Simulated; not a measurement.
# ScGa2N3: one candidate of a structure search, part 3 of 4

The task: take a trial cell of ScGa2N3 to zero force and stress.

DFT PBE, scalar-relativistic, plane waves, PAW. The steps go on from the part before.

## 5. Coarse relaxation, continued

The end of the coarse run is made exact in the group found at a tolerance of 0.06 Å and reduced to its primitive cell.

The input, input.yaml:

```yaml
crystal:
  lattice:
    - [3.0984965702, 0.0, 0.0]
    - [-1.5492482851, 2.6833767434, 0.0]
    - [0.0, 0.0, 7.4510196571]
  atoms:
    - { symbol: Sc, position: [0.0, 0.0, 0.5] }
    - { symbol: Ga, position: [0.6666666667, 0.3333333333, 0.8350387311] }
    - { symbol: Ga, position: [0.3333333333, 0.6666666667, 0.1649612689] }
    - { symbol: "N", position: [0.3333333333, 0.6666666667, 0.6741823021] }
    - { symbol: "N", position: [0.6666666667, 0.3333333333, 0.3258176979] }
    - { symbol: "N", position: [0.0, 0.0, 0.0] }
basis:
  ecutwfc: 420
kpoints:
  mp_grid: { grid: [6, 6, 4] }
hamiltonian:
  xc: pbe
scf:
  occupations: { method: gaussian, width: 0.1 }
  lower_state_search: "off"
output:
  forces: true
  stress: true
  eigenvalues: true
relax:
  adjacent_minimum: "off"
  f_tol: 0.04
  max_steps: 70
  cell: { stress_tol: 0.4 }
```

Run with:

```console
$ dft run input.yaml --threads 1 --pin off --max-ram 2560MiB --backend cpu --events-out ev --progress --plain --runs-dir out
```

Output:

```text
Warning: RAYON_NUM_THREADS=1 ignored (pool sized by the plan → 1); use --threads N
Engine: dft, aarch64-unknown-linux-gnu
Pseudopotentials: kind: paw
Pseudopotential: Sc, paw, valence charge 11, recommended cutoff 420 eV (normal), Sc.paw
Pseudopotential: Ga, paw, valence charge 13, recommended cutoff 420 eV (normal), Ga.paw
Pseudopotential: N, paw, valence charge 5, recommended cutoff 420 eV (normal), N.paw
Functional definition: PBE
  parameter kappa = 0.804
  parameter beta = 0.06672455060314922
  exchange = pbe_x(kappa = kappa, mu = beta*pi^2/3)
  correlation = pbe_c(beta = beta)
Crystal: 6 atoms, lattice volume = 61.951 Å³
Basis set: ecut = 420 eV, 1213 PW (Γ), exchange–correlation on 48×48×100 points (8 copies of the dense FFT grid, shifted against one another)
Bands: 32, of which v1, the nominal top of the filled ones, is band 26 counted from 1 (25 counted from 0)
Symmetry: 12 space group operations
Space group: P-3m1 (ITA 164), of the structure as read, at distance tolerance 4.0e-5 Å
k-points: 24 of 144
Non-local potential: Sc, projectors of the file, l = 0: 3, l = 1: 2, l = 2: 3, l = 3: 1
Non-local potential: Ga, projectors of the file, l = 0: 2, l = 1: 2, l = 2: 3, l = 3: 1
Non-local potential: N, projectors of the file, l = 0: 2, l = 1: 2, l = 2: 1
PAW form: soft (Blöchl's): semilocal exchange-correlation on the pseudo side does not see the compensation charge
PAW one-centre angular grid: Sc, 590 points (default); XC on 64 Gauss nodes
PAW one-centre angular grid: Ga, 590 points (default); XC on 64 Gauss nodes
PAW one-centre angular grid: N, 110 points (default); XC on 64 Gauss nodes
Initial density: superposition of atomic densities (neutral atoms: chi_scale 0, normalization atom), corrected by the library's trained network
Initial wavefunctions: pseudopotential atomic-orbital guess
Functional: x = pbe(κ = 0.804, μ = 0.2195149727645171), c = pbe(β = 0.06672455060314922)
SCF iter   1: F=—  HF=-10857.406213 eV  |F-HF|=—  |Δ(HF+E_count)|=         —  Δρ=4.06e-3  dr2=4.07e-2  ethr=1.77e-3  ⟨swp⟩=5.9  Hψ=3282  notcnv=0
preconditioner: auto → Resta (q_TF=auto, 2.650 Å⁻¹)  ε∞=5.4  [insulator: Δε(μ)=1.408 eV  Ē_g=15.893 eV  σ=0.100 eV  W_gap=1.00  n_scr=24 (ndim 8)  ℏωp=33.4 eV  f_vac=0.000  D(μ)=0.00/eV (n_scr^D=0)  ε∞_Penn≈5.4]
SCF iter   2: F=—  HF=-10857.399277 eV  |F-HF|=—  |Δ(HF+E_count)|=   6.94e-3  Δρ=1.91e-3  dr2=4.01e-3  ethr=7.82e-5  ⟨swp⟩=1.0  Hψ=960  notcnv=0  defer=1
SCF iter   3: F=—  HF=-10857.398423 eV  |F-HF|=—  |Δ(HF+E_count)|=   8.54e-4  Δρ=7.19e-4  dr2=8.66e-4  ethr=7.71e-6  ⟨swp⟩=2.0  Hψ=934  notcnv=0  defer=1
SCF iter   4: F=—  HF=-10857.398205 eV  |F-HF|=—  |Δ(HF+E_count)|=   2.19e-4  Δρ=2.82e-4  dr2=5.80e-5  ethr=1.67e-6  ⟨swp⟩=2.9  Hψ=1267  notcnv=0  defer=1
SCF iter   5: F=—  HF=-10857.398183 eV  |F-HF|=—  |Δ(HF+E_count)|=   2.14e-5  Δρ=9.75e-5  dr2=7.59e-6  ethr=1.12e-7  ⟨swp⟩=2.0  Hψ=1261  notcnv=0  defer=1
SCF iter   6: F=—  HF=-10857.398182 eV  |F-HF|=—  |Δ(HF+E_count)|=   1.43e-6  Δρ=4.11e-5  dr2=8.76e-7  ethr=1.46e-8  ⟨swp⟩=2.0  Hψ=1252  notcnv=0  defer=1
SCF iter   7: F=-10857.398182 eV  HF=-10857.398182 eV  |F-HF|=1.44e-8  |Δ(HF+E_count)|=   7.70e-8  Δρ=1.05e-5  dr2=5.69e-8  ethr=1.92e-10  ⟨swp⟩=7.2  Hψ=3368  notcnv=0
SCF 1 converged in 7 iterations: F = -10857.398182 eV  dr2 = 5.69e-8
relax step   1: F+E_penalty+E_count = -10857.39818193 eV  Δ(F+E_penalty+E_count) = +0.000e0 eV  max|allowed force component| = 4.986e-3 eV/Å  Δτ_max = 0.0000 Å  P = +0.031 GPa  Ω = 61.951 Å³  (7 SCF iters, dr2 threshold 1.00e-7 eV, accepted)
Initial density: handed on by an earlier stage of this run
Initial wavefunctions: pseudopotential atomic-orbital guess (no wavefunctions were taken with the density)
iter 1 solved again at ethr=7.64e-9 eV; its pass at ethr=3.10e-3 eV (dr2=3.97e-6 eV) is discarded
SCF iter   1: F=—  HF=-10857.398192 eV  |F-HF|=—  |Δ(HF+E_count)|=         —  Δρ=1.06e-5  dr2=5.68e-8  ethr=7.64e-9  ⟨swp⟩=3.2  Hψ=5235  notcnv=0
preconditioner: auto → Resta (q_TF=auto, 2.650 Å⁻¹)  ε∞=5.4  [insulator: Δε(μ)=1.452 eV  Ē_g=15.967 eV  σ=0.100 eV  W_gap=1.00  n_scr=24 (ndim 8)  ℏωp=33.4 eV  f_vac=0.000  D(μ)=0.00/eV (n_scr^D=0)  ε∞_Penn≈5.4]
SCF iter   2: F=—  HF=-10857.398182 eV  |F-HF|=—  |Δ(HF+E_count)|=   9.60e-6  Δρ=6.72e-6  dr2=2.26e-8  ethr=1.09e-10  ⟨swp⟩=2.0  Hψ=1331  notcnv=0
SCF iter   3: F=—  HF=-10857.398182 eV  |F-HF|=—  |Δ(HF+E_count)|=   1.31e-8  Δρ=3.08e-6  dr2=6.21e-9  ethr=4.34e-11  ⟨swp⟩=2.1  Hψ=1242  notcnv=0
SCF iter   4: F=-10857.398182 eV  HF=-10857.398182 eV  |F-HF|=8.00e-11  |Δ(HF+E_count)|=  3.46e-11  Δρ=6.42e-7  dr2=2.18e-10  ethr=7.38e-12  ⟨swp⟩=4.9  Hψ=2841  notcnv=0
SCF 2 converged in 4 iterations: F = -10857.398182 eV  dr2 = 2.18e-10
relax step   2: F+E_penalty+E_count = -10857.39818194 eV  Δ(F+E_penalty+E_count) = -1.282e-8 eV  max|allowed force component| = 4.974e-3 eV/Å  Δτ_max = 0.0000 Å  P = +0.031 GPa  Ω = 61.951 Å³  stress off target by 5.84e-2 GPa  SCF on the basis re-selected at this cell (its energy is not comparable with the rows above)  (4 SCF iters)
basis re-selected at this cell: Δ(F+E_penalty+E_count) = -1.282e-8 eV, ΔP = -0.000 GPa vs the last step (what re-selecting the basis moved, of the pressure what is left beyond the Pulay correction that the steps carried, after the strain that the cell walked since its last selection, with what the two solves' SCF thresholds leave and, on support functions, any second-order correction that the steps lacked; it is no measure of the basis error at this ecutwfc). This SCF's stress stands 5.84e-2 GPa from its target on what of the cell is left free (relax.cell.stress_tol is 4.00e-1 GPa) and its largest allowed force component is 4.97e-3 eV/Å (relax.f_tol is 4.00e-2 eV/Å): within both
SCF converged after 4 iterations
Free energy (F): -10857.398182 eV
Harris-Foulkes:  -10857.398182 eV  (|F-HF|=8.00e-11)
Internal energy: -10857.398182 eV  (E = F + TS)
E sigma→0 (E₀):  -10857.398182 eV
Fermi energy:    13.140785 eV
--- Per-component energies (eV) ---
  E_band       = -22.530451
  E_kinetic    = 888.275988
  E_local      = -4280.387172  (includes V_loc(G=0)·N_el)
  E_nonlocal   = 1078.905931
  E_hartree    = 1893.538455
  E_xc         = -423.067120
  E_vxc        = -475.739036  (∫ρ·V_xc dr)
  E_paw        = -5329.221450  (= ΣΔE_a)
  E_vpaw       = -1020.663233  (= ΣTr[D̂ρ^β])
  E_aug_tail   = -0.000015  (compensation charges beyond the density's cutoff)
  E_ewald      = -4685.442800
  E_smearing   = -0.000000  (= −TS)
  E_closure    = -0.000000  (closes the sum)
  Σ components = -10857.398182   (vs F -10857.398182, Δ=0.00e0)
--- Forces (eV/Å), atoms counted from 1 ---
  atom   1  Sc     0.00000000    -0.00000000     0.00000000
  atom   2  Ga     0.00000000    -0.00000000     0.00111836
  atom   3  Ga    -0.00000000     0.00000000    -0.00111836
  atom   4  N     -0.00000000     0.00000000    -0.00497379
  atom   5  N      0.00000000    -0.00000000     0.00497379
  atom   6  N      0.00000000    -0.00000000     0.00000000
  max |Σ_I F_I| component: 7.52e-17 eV/Å
--- Stress (GPa, compression-positive) ---
        0.058421       0.000000       0.000000
        0.000000       0.058421      -0.000000
        0.000000      -0.000000      -0.023058
  P = ⅓ Tr σ = 0.0313 GPa (0.313 kbar)
--- Band table (eV; the first three rows and the last of 24) ---
  k-point 0: bands = ["-35.7697", "-14.5845", "-14.1560", "-14.1560", "-3.5524", "-1.8363", "-1.5316", "-1.5316", "-1.4808", "-1.4457", "-1.4457", "-1.4025", "-1.4025", "-1.3169", "-1.3169", "-1.3146", "-1.2776", "6.7948", "7.7248", "10.6069", "10.6069", "12.1102", "12.1102", "12.3344", "12.3344", "12.4184", "14.6178", "15.9524", "15.9524", "16.1969", "17.9672", "17.9737"]
  k-point 1: bands = ["-35.7697", "-14.5845", "-14.1560", "-14.1560", "-3.4587", "-2.1838", "-1.5322", "-1.5322", "-1.5007", "-1.4596", "-1.4451", "-1.4451", "-1.4019", "-1.4019", "-1.3174", "-1.3174", "-0.8035", "6.1643", "8.6860", "10.6093", "10.6093", "11.6287", "12.1331", "12.1331", "12.2995", "12.2995", "15.2460", "15.9613", "15.9613", "16.2668", "17.6532", "17.8275"]
  k-point 2: bands = ["-35.7697", "-14.5846", "-14.1560", "-14.1560", "-3.3283", "-2.4833", "-1.5328", "-1.5328", "-1.5102", "-1.4649", "-1.4445", "-1.4445", "-1.4014", "-1.4014", "-1.3179", "-1.3179", "-0.5615", "5.8021", "9.8643", "10.4809", "10.6120", "10.6120", "12.1733", "12.1733", "12.2480", "12.2480", "15.9701", "15.9701", "16.0348", "16.1068", "17.4083", "17.5739"]
  k-point 23: bands = ["-35.6726", "-14.5922", "-14.5922", "-14.3890", "-2.4164", "-2.0735", "-2.0735", "-1.4628", "-1.4628", "-1.4389", "-1.4180", "-1.3779", "-1.3065", "-1.3065", "0.3433", "0.3433", "0.6741", "6.1808", "6.1808", "7.6450", "8.1909", "8.1909", "9.9034", "10.3440", "10.3440", "11.5043", "16.3072", "16.3072", "16.8376", "16.9955", "16.9955", "20.0433"]
--- Relaxed structure (1 steps of the walk, 1 accepted, 1 SCFs on fresh bases) ---
  F+E_penalty+E_count = -10857.39818194 eV   max|allowed force component| = 4.974e-3 eV/Å   (the final SCF, on the basis selected at the relaxed cell)
  cell:  # Å, volume = 61.9510 Å³
    - [3.0984965702391714, 0.0, 0.0]
    - [-1.5492482851195857, 2.6833767433660767, 0.0]
    - [0.0, 0.0, 7.4510196571]
  atoms:
    - { symbol: Sc, position: [0.0, 0.0, 0.49999999999999994] }
    - { symbol: Ga, position: [0.6666666666666667, 0.33333333333333337, 0.8350387310999999] }
    - { symbol: Ga, position: [0.33333333333333337, 0.6666666666666667, 0.16496126889999999] }
    - { symbol: N, position: [0.33333333333333337, 0.6666666666666667, 0.6741823021] }
    - { symbol: N, position: [0.6666666666666667, 0.33333333333333337, 0.3258176978999999] }
    - { symbol: N, position: [0.0, 0.0, 0.0] }
```

Wall time 6 s (1 thread of Arm Neoverse V2, shared host); peak memory 0.35 GiB.

The steps of the relaxation:

```
step  energy from step 1 (eV/cell)  largest force component (eV/Å)  pressure (GPa)  volume (Å³)
   1                        0.0000                          0.0050            0.03        61.95
   2                        0.0000                          0.0050            0.03        61.95
```

Step 1 is the start. Step 2 repeats the geometry before it on a plane-wave basis chosen anew for that cell, so its energy need not be comparable with the rows above.

|  | before | after | change |
| --- | --- | --- | --- |
| a (Å) | 3.098 | 3.098 | 0.0 % |
| b (Å) | 3.098 | 3.098 | 0.0 % |
| c (Å) | 7.451 | 7.451 | 0.0 % |
| volume (Å³/atom) | 10.33 | 10.33 | 0.0 % |
| shortest distance (Å) | 2.153 | 2.153 | 0.0 % |
| space group (0.01 Å) | P-3m1 | P-3m1 | same |

The run keeps the 12 symmetry operations of the start, so it could not have lowered the symmetry.

(Continued in part 4 of 4.)
